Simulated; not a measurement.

Aim: map the energy of ClH3NSSi, SMILES N[SiH]([S])Cl, spin multiplicity 2 over two coordinates, and find its wells, ridges and stiffness.

Program: an electronic-structure code. Level of theory: UKS PBE0-D4/def2-SVP. These are calculated values, not measurements.

## (1) Where the work starts

SMILES `N[SiH]([S])Cl`, 7 atoms, charge 0, spin multiplicity 2.

Atoms are counted from 1 here; the program's logs count them from 0.

Bond lengths: N1–Si2 1.756 Å, N1–H5 1.025 Å, N1–H6 1.025 Å, Si2–S3 2.089 Å, Si2–Cl4 2.083 Å, Si2–H7 1.496 Å. Angles: Si2–N1–H5 120.2°, Si2–N1–H6 120.2°, H5–N1–H6 112.1°, N1–Si2–S3 100.8°, N1–Si2–Cl4 110.2°, N1–Si2–H7 106.1°, S3–Si2–Cl4 113.7°, S3–Si2–H7 118.5°, Cl4–Si2–H7 107.1°.

Geometry (Å):

```xyz
7
charge 0, multiplicity 2
N     0.4784    0.3031   -0.9273
Si   -0.1785   -0.3502    0.5650
S    -2.0357    0.6045    0.6271
Cl    1.0628    0.1311    2.1672
H     0.4092   -0.2320   -1.7985
H     0.4701    1.3141   -1.0947
H    -0.1450   -1.8387    0.4155
```

This geometry comes from a loose relaxation at PBE in a small basis, which is not shown.

## (2) The minimum at this level

Input file input.yaml:

```yaml
crystal:
  periodic: [false, false, false]
  atoms:
    - { symbol: "N", position_ang: [0.478394, 0.303056, -0.927293] }
    - { symbol: Si, position_ang: [-0.17849, -0.350177, 0.564958] }
    - { symbol: S, position_ang: [-2.035725, 0.604521, 0.627094] }
    - { symbol: Cl, position_ang: [1.062825, 0.131126, 2.167183] }
    - { symbol: H, position_ang: [0.409179, -0.232012, -1.798536] }
    - { symbol: H, position_ang: [0.470057, 1.314069, -1.094746] }
    - { symbol: H, position_ang: [-0.14504, -1.838684, 0.415539] }
magnetization:
  spin_polarized: true
  initial_magnetization: 1
basis:
  gaussian: { orbitals: def2-SVP }
hamiltonian:
  xc: pbe0
  dispersion: d4
output:
  forces: true
relax:
  f_tol: 0.003
  max_steps: 120
```

Launch:

```console
dft run input.yaml --threads 1 --pin off --max-ram 2560MiB --backend cpu --events-out ev --progress --plain --runs-dir out
```

Standard output, shortened:

```text
Warning: RAYON_NUM_THREADS=1 ignored (pool sized by the plan → 1); use --threads N
[...]
Functional definition: PBE0
[...]
844 factors; integrals over basis functions are off by at most 3.3e-4 eV
[...]
mean field -32752.43024277 eV, -1203.6296110273 hartree, gradient 1.3e-5 eV, S^2 0.755299; 2 other end points of the search recorded, 0 dependent functions left out
[...]
reference -32752.43026335 eV, -1203.6296117837 hartree; 29, 28 occupied and 54, 55 virtual orbitals, 844 factors
relax step   1: F+E_penalty+E_count = -32752.59898327 eV  Δ(F+E_penalty+E_count) = +0.000e0 eV  max|allowed force component| = 6.119e-1 eV/Å  Δτ_max = 0.0000 Å  (64 SCF iters, accepted)
[...]
relax step   4: F+E_penalty+E_count = -32752.63711136 eV  Δ(F+E_penalty+E_count) = -5.622e-3 eV  max|allowed force component| = 8.525e-2 eV/Å  Δτ_max = 0.0625 Å  (98 SCF iters, accepted)
[...]
relax step   7: F+E_penalty+E_count = -32752.65894338 eV  Δ(F+E_penalty+E_count) = -1.013e-2 eV  max|allowed force component| = 1.866e-1 eV/Å  Δτ_max = 0.1518 Å  (58 SCF iters, accepted)
[...]
relax step  10: F+E_penalty+E_count = -32752.67069043 eV  Δ(F+E_penalty+E_count) = -6.591e-4 eV  max|allowed force component| = 2.215e-1 eV/Å  Δτ_max = 0.0497 Å  (54 SCF iters, accepted)
[...]
relax step  13: F+E_penalty+E_count = -32752.67251654 eV  Δ(F+E_penalty+E_count) = -2.240e-5 eV  max|allowed force component| = 6.313e-3 eV/Å  Δτ_max = 0.0019 Å  (85 SCF iters, accepted)
[...]
relax step  14: F+E_penalty+E_count = -32752.67251580 eV  Δ(F+E_penalty+E_count) = +7.352e-7 eV  max|allowed force component| = 4.076e-3 eV/Å  Δτ_max = 0.0041 Å  (49 SCF iters, rejected (line search))
[...]
relax step  15: F+E_penalty+E_count = -32752.67252081 eV  Δ(F+E_penalty+E_count) = -4.275e-6 eV  max|allowed force component| = 1.109e-3 eV/Å  Δτ_max = 0.0020 Å  (82 SCF iters, accepted)
844 factors; integrals over basis functions are off by at most 3.5e-4 eV
[...]
mean field -32752.50350030 eV, -1203.6323031917 hartree, gradient 6.8e-7 eV, S^2 0.753423; 3 other end points of the search recorded, 0 dependent functions left out
[...]
reference -32752.50352105 eV, -1203.6323039544 hartree; 29, 28 occupied and 54, 55 virtual orbitals, 844 factors
Total energy: -32752.67254157 eV, -1203.6385153437 hartree
Atom 0 at     0.317630     0.287426    -1.038185 Å, force    -0.000134     0.000626    -0.000353 eV/Å
Atom 1 at    -0.213591    -0.324778     0.461030 Å, force    -0.000246     0.000550    -0.000423 eV/Å
Atom 2 at    -2.022251     0.651663     0.972664 Å, force     0.000103    -0.000435    -0.000070 eV/Å
Atom 3 at     0.983632     0.093255     2.113934 Å, force     0.000564     0.000250     0.001109 eV/Å
Atom 4 at     0.905357    -0.254700    -1.660879 Å, force     0.000390    -0.000897    -0.000601 eV/Å
Atom 5 at     0.346814     1.281714    -1.232363 Å, force    -0.000365    -0.000438     0.000718 eV/Å
Atom 6 at    -0.256391    -1.802680     0.337998 Å, force    -0.000312     0.000345    -0.000380 eV/Å
Dipole moment:     0.221956    -0.018656    -0.535201 e Å
```

Run time: 2.4 min. Hardware: 1 thread of Arm Neoverse V1, shared host; peak memory 0.25 GiB.

The steps of the relaxation:

```tsv
step	energy from step 1 (eV)	largest force component (eV/Å)
1	0.0000	0.6119
2	-0.0219	0.4206
3	-0.0325	0.1045
4	-0.0381	0.0852
5	-0.0383	0.8465
6	-0.0498	0.2640
7	-0.0600	0.1866
8	-0.0608	0.1670
9	-0.0710	0.0953
10	-0.0717	0.2215
11	-0.0731	0.0838
12	-0.0735	0.0159
13	-0.0735	0.0063
14	-0.0735	0.0041
15	-0.0735	0.0011
```

Close pairs (by a distance rule), those that changed most:

```tsv
bond	before (Å)	after (Å)	change (Å)
N1–Si2	1.756	1.704	-0.052
Si2–S3	2.089	2.118	+0.029
Si2–H7	1.496	1.484	-0.013
N1–H6	1.025	1.013	-0.011
N1–H5	1.025	1.013	-0.011
Si2–Cl4	2.083	2.083	+0.000
```

## (3) Plan of the scan

The axes are (1) bond length N1–Si2: 7 values from 1.466 to 2.386 Å; (2) dihedral H5–N1–Si2–S3: 8 values from −180 to 135 °, periodic.

Nothing else is relaxed (all other coordinates rigid). Energies count from the relaxed molecule at the same level. Points are written as (first, second).

Below, 3 of the grid's runs; all are launched alike.

## (4) The run at (1.772 Å, −135°)

Input file input.yaml:

```yaml
crystal:
  periodic: [false, false, false]
  atoms:
    - { symbol: "N", position_ang: [0.31763, 0.287426, -1.038185] }
    - { symbol: Si, position_ang: [-0.234693, -0.349097, 0.520585] }
    - { symbol: S, position_ang: [-2.295867, 0.093921, 0.724921] }
    - { symbol: Cl, position_ang: [0.567532, 0.539392, 2.225638] }
    - { symbol: H, position_ang: [0.905357, -0.2547, -1.660879] }
    - { symbol: H, position_ang: [0.346814, 1.281714, -1.232363] }
    - { symbol: H, position_ang: [0.155921, -1.779513, 0.570516] }
magnetization:
  spin_polarized: true
  initial_magnetization: 1
basis:
  gaussian: { orbitals: def2-SVP }
hamiltonian:
  xc: pbe0
  dispersion: d4
output:
  forces: true
```

Launch:

```console
dft run input.yaml --threads 1 --pin off --max-ram 2560MiB --backend cpu --events-out ev --progress --plain --runs-dir out
```

Standard output, shortened:

```text
Warning: RAYON_NUM_THREADS=1 ignored (pool sized by the plan → 1); use --threads N
[...]
Functional definition: PBE0
[...]
784 factors; integrals over basis functions are off by at most 1.0e-3 eV
[...]
mean field -32752.41445529 eV, -1203.6290308481 hartree, gradient 8.9e-6 eV, S^2 0.753571; 2 other end points of the search recorded, 0 dependent functions left out
[...]
reference -32752.41447620 eV, -1203.6290316164 hartree; 29, 28 occupied and 54, 55 virtual orbitals, 784 factors
Total energy: -32752.58203098 eV, -1203.6351891410 hartree
Atom 0 at     0.317630     0.287426    -1.038185 Å, force    -0.462100    -0.569626     1.465798 eV/Å
Atom 1 at    -0.234693    -0.349097     0.520585 Å, force     0.443315     0.628767    -1.267317 eV/Å
Atom 2 at    -2.295867     0.093921     0.724921 Å, force     0.054968    -0.010575    -0.052523 eV/Å
Atom 3 at     0.567532     0.539392     2.225638 Å, force     0.048907    -0.021170    -0.138446 eV/Å
Atom 4 at     0.905357    -0.254700    -1.660879 Å, force     0.051037    -0.018380     0.104384 eV/Å
Atom 5 at     0.346814     1.281714    -1.232363 Å, force    -0.101048    -0.009681    -0.016297 eV/Å
Atom 6 at     0.155921    -1.779513     0.570516 Å, force    -0.035078     0.000665    -0.095599 eV/Å
Dipole moment:     0.298264    -0.032259    -0.468021 e Å
```

It took 12 s on 1 thread of Arm Neoverse V1, shared host; peak memory 0.23 GiB.

That is 9 kJ/mol from the zero.

## (5) Grid point (2.233 Å, −180°)

Input file input.yaml:

```yaml
crystal:
  periodic: [false, false, false]
  atoms:
    - { symbol: "N", position_ang: [0.31763, 0.287426, -1.038185] }
    - { symbol: Si, position_ang: [-0.378384, -0.514693, 0.926111] }
    - { symbol: S, position_ang: [-1.568921, 0.965858, 1.862619] }
    - { symbol: Cl, position_ang: [1.089652, -0.859149, 2.363611] }
    - { symbol: H, position_ang: [0.905357, -0.2547, -1.660879] }
    - { symbol: H, position_ang: [0.346814, 1.281714, -1.232363] }
    - { symbol: H, position_ang: [-1.019044, -1.825995, 0.659269] }
magnetization:
  spin_polarized: true
  initial_magnetization: 1
basis:
  gaussian: { orbitals: def2-SVP }
hamiltonian:
  xc: pbe0
  dispersion: d4
output:
  forces: true
```

Launch:

```console
dft run input.yaml --threads 1 --pin off --max-ram 2560MiB --backend cpu --events-out ev --progress --plain --runs-dir out
```

Standard output, shortened:

```text
Warning: RAYON_NUM_THREADS=1 ignored (pool sized by the plan → 1); use --threads N
[...]
Functional definition: PBE0
[...]
786 factors; integrals over basis functions are off by at most 8.8e-4 eV
[...]
mean field -32750.48358714 eV, -1203.5580727522 hartree, gradient 5.8e-6 eV, S^2 0.756664; 4 other end points of the search recorded, 0 dependent functions left out
[...]
reference -32750.48360946 eV, -1203.5580735725 hartree; 29, 28 occupied and 54, 55 virtual orbitals, 786 factors
Total energy: -32750.65011150 eV, -1203.5641924096 hartree
Atom 0 at     0.317630     0.287426    -1.038185 Å, force    -1.647698    -1.739324     3.544305 eV/Å
Atom 1 at    -0.378384    -0.514693     0.926111 Å, force     1.224710     1.977109    -2.907815 eV/Å
Atom 2 at    -1.568921     0.965858     1.862619 Å, force     0.245662    -0.328099    -0.507276 eV/Å
Atom 3 at     1.089652    -0.859149     2.363611 Å, force    -0.030054     0.053697    -0.413436 eV/Å
Atom 4 at     0.905357    -0.254700    -1.660879 Å, force     0.063192    -0.167655     0.138322 eV/Å
Atom 5 at     0.346814     1.281714    -1.232363 Å, force     0.054279     0.099351     0.417924 eV/Å
Atom 6 at    -1.019044    -1.825995     0.659269 Å, force     0.089910     0.104922    -0.272024 eV/Å
Dipole moment:     0.063585    -0.110638    -0.300206 e Å
```

Wall time 12 s (1 thread of Arm Neoverse V1, shared host); peak memory 0.23 GiB.

On the map this point reads 195 kJ/mol.

## (6) Grid point (1.619 Å, −135°)

Input file input.yaml:

```yaml
crystal:
  periodic: [false, false, false]
  atoms:
    - { symbol: "N", position_ang: [0.31763, 0.287426, -1.038185] }
    - { symbol: Si, position_ang: [-0.187004, -0.294138, 0.385996] }
    - { symbol: S, position_ang: [-2.248178, 0.148881, 0.590332] }
    - { symbol: Cl, position_ang: [0.615222, 0.594351, 2.091049] }
    - { symbol: H, position_ang: [0.905357, -0.2547, -1.660879] }
    - { symbol: H, position_ang: [0.346814, 1.281714, -1.232363] }
    - { symbol: H, position_ang: [0.20361, -1.724554, 0.435927] }
magnetization:
  spin_polarized: true
  initial_magnetization: 1
basis:
  gaussian: { orbitals: def2-SVP }
hamiltonian:
  xc: pbe0
  dispersion: d4
output:
  forces: true
```

Launch:

```console
dft run input.yaml --threads 1 --pin off --max-ram 2560MiB --backend cpu --events-out ev --progress --plain --runs-dir out
```

Standard output, shortened:

```text
Warning: RAYON_NUM_THREADS=1 ignored (pool sized by the plan → 1); use --threads N
[...]
Functional definition: PBE0
[...]
782 factors; integrals over basis functions are off by at most 1.1e-3 eV
[...]
mean field -32752.33747757 eV, -1203.6262019691 hartree, gradient 1.2e-5 eV, S^2 0.753418; 2 other end points of the search recorded, 0 dependent functions left out
[...]
reference -32752.33749845 eV, -1203.6262027363 hartree; 29, 28 occupied and 54, 55 virtual orbitals, 782 factors
Total energy: -32752.50819838 eV, -1203.6324758431 hartree
Atom 0 at     0.317630     0.287426    -1.038185 Å, force     1.211390     1.191291    -2.695255 eV/Å
Atom 1 at    -0.187004    -0.294138     0.385996 Å, force    -1.047731    -1.193140     2.823208 eV/Å
Atom 2 at    -2.248178     0.148881     0.590332 Å, force    -0.103011    -0.005160     0.058859 eV/Å
Atom 3 at     0.615222     0.594351     2.091049 Å, force     0.062715     0.003043    -0.010102 eV/Å
Atom 4 at     0.905357    -0.254700    -1.660879 Å, force     0.045821     0.075067     0.006596 eV/Å
Atom 5 at     0.346814     1.281714    -1.232363 Å, force    -0.096812    -0.007790    -0.182548 eV/Å
Atom 6 at     0.203610    -1.724554     0.435927 Å, force    -0.072372    -0.063311    -0.000758 eV/Å
Dipole moment:     0.340676    -0.001189    -0.572647 e Å
```

It took 11 s on 1 thread of Arm Neoverse V1, shared host; peak memory 0.23 GiB.

Energy on the map's scale: 16 kJ/mol.

## (7) All points together

56 points were computed. Energies in kJ/mol, from the relaxed molecule at the same level:

| dihedral H5–N1–Si2–S3 (°) ↓, bond length N1–Si2 (Å) → | 1.466 | 1.619 | 1.772 | 1.926 | 2.079 | 2.233 | 2.386 |
| --- | --- | --- | --- | --- | --- | --- | --- |
| 135 | 168 | 45 | 34 | 75 | 138 | 202 | 258 |
| 90 | 157 | 35 | 24 | 65 | 127 | 193 | 250 |
| 45 | 135 | 17 | 9 | 54 | 119 | 188 | 248 |
| 0 | 142 | 23 | 15 | 60 | 126 | 195 | 257 |
| −45 | 170 | 48 | 37 | 78 | 143 | 213 | 274 |
| −90 | 160 | 38 | 27 | 70 | 134 | 204 | 269 |
| −135 | 134 | 16 | 9 | 54 | 121 | 193 | 259 |
| −180 | 137 | 19 | 11 | 56 | 123 | 195 | 259 |

The ⟨S²⟩ (ħ²) at each point:

```csv
"dihedral H5–N1–Si2–S3 (°) ↓, bond length N1–Si2 (Å) →",1.466,1.619,1.772,1.926,2.079,2.233,2.386
135,0.753,0.753,0.753,0.753,0.758,0.773,0.798
90,0.753,0.753,0.754,0.755,0.758,0.769,0.790
45,0.753,0.753,0.754,0.755,0.757,0.766,0.783
0,0.753,0.753,0.753,0.754,0.755,0.761,0.777
−45,0.753,0.753,0.753,0.753,0.753,0.755,0.766
−90,0.753,0.753,0.754,0.754,0.755,0.758,0.764
−135,0.753,0.753,0.754,0.754,0.755,0.757,0.762
−180,0.753,0.753,0.753,0.753,0.754,0.757,0.771
```

The largest force on an atom (eV/Å) at each point:

```
dihedral H5–N1–Si2–S3 (°) ↓, bond length N1–Si2 (Å) →  1.466  1.619  1.772  1.926  2.079  2.233  2.386
                                                  135   13.7    3.6    1.8    3.5    4.0    3.8    3.4
                                                   90   13.7    3.7    1.4    3.5    4.1    3.9    3.5
                                                   45   13.4    3.3    1.6    3.6    4.2    4.1    3.6
                                                    0   13.5    3.3    1.7    3.6    4.3    4.1    3.6
                                                  −45   13.6    3.5    1.8    3.8    4.3    4.1    3.5
                                                  −90   13.6    3.5    1.5    3.5    4.2    4.2    3.8
                                                 −135   13.4    3.2    1.6    3.7    4.4    4.3    3.9
                                                 −180   13.4    3.2    1.8    3.7    4.4    4.3    3.7
```

## (8) What came out

| quantity | value |
| --- | --- |
| lowest point | (1.772 Å, −135°), 9 kJ/mol |
| highest computed point | (2.386 Å, −45°), 265 kJ/mol above the lowest |
| ⟨S²⟩ (ħ²) | 0.753 at (1.466 Å, −45°) to 0.798 at (2.386 Å, 135°); 0.754 at the lowest point |
| largest force on an atom (eV/Å) | 1.4 at (1.772 Å, 90°) to 13.7 at (1.466 Å, 135°); 1.6 at the lowest point |
| time for the whole task | 17 min on 1 thread, shared host |

What this shows: The lowest computed point is at (1.772 Å, −135°), 9 kJ/mol from the relaxed molecule at the same level. The grid is coarse, so the lowest point of the scanned range may lie between grid points; coordinates that were held can hide deeper minima. The highest computed point, (2.386 Å, −45°), lies 265 kJ/mol above the lowest. Between some neighbouring points the energy changes steeply; a change of electronic state there was not ruled out.
